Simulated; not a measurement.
# BaTe: the cost of one run

Computed with an electronic-structure code (DFT PBE, scalar-relativistic, plane waves, PAW, unless a step's input says otherwise).

## (1) The structure to begin with

It takes space group P6_3mc (No. 186, hexagonal). The conventional cell has a = 3.997 Å, b = 3.997 Å, c = 6.587 Å, α = 90.00°, β = 90.00°, γ = 120.00°. Be (site symmetry 3m) has 4 Te at 2.45 to 2.46 Å as nearest neighbours. Te (site symmetry 3m) has 4 Be at 2.45 to 2.46 Å as nearest neighbours.

Structure file:

```cif
data_structure
_symmetry_space_group_name_H-M 'P6_3mc'
_symmetry_Int_Tables_number 186
_cell_length_a 3.9966
_cell_length_b 3.9966
_cell_length_c 6.5868
_cell_angle_alpha 90.000
_cell_angle_beta 90.000
_cell_angle_gamma 120.000
_cell_volume 91.12
loop_
_atom_site_label
_atom_site_type_symbol
_atom_site_symmetry_multiplicity
_atom_site_Wyckoff_symbol
_atom_site_fract_x
_atom_site_fract_y
_atom_site_fract_z
_atom_site_occupancy
Be1 Be 2 b 0.66667 0.33333 0.50043 1
Te1 Te 2 b 0.66667 0.33333 0.87457 1
```

The structure comes from the Materials Project (structure only).

## (2) Substitution of an element, cell strained: Be → Ba, first probe

The change: Ba takes all sites of Be, and lengths are scaled by 1.305 as a first guess of the size; strain xx, yy, zz, yz, xz, xy = +0.3, +0.3, +0.3, +0.0, +0.0, +0.0 %.

Input file input.yaml:

```yaml
crystal:
  lattice:
    - [5.2331289585, 0.0, 0.0]
    - [-2.6165644792, 4.5320226194, 0.0]
    - [0.0, 0.0, 8.6246054656]
  atoms:
    - { symbol: Ba, position: [0.66666667, 0.33333333, 0.500433] }
    - { symbol: Ba, position: [0.33333333, 0.66666667, 0.000433] }
    - { symbol: Te, position: [0.66666667, 0.33333333, 0.874568] }
    - { symbol: Te, position: [0.33333333, 0.66666667, 0.374568] }
basis:
  ecutwfc: 420
kpoints:
  mp_grid: { grid: [6, 6, 2] }
hamiltonian:
  xc: pbe
scf:
  occupations: { method: gaussian, width: 0.1 }
output:
  forces: true
  stress: true
  eigenvalues: true
```

Started as:

```bash
$ dft run input.yaml --threads 1 --pin off --max-ram 1331MiB --backend cpu --events-out ev --progress --plain --runs-dir out
```

What time and memory should one allow on 1 thread of an x86-64 CPU, shared host?

About 16 s, with a peak of 0.43 GiB.
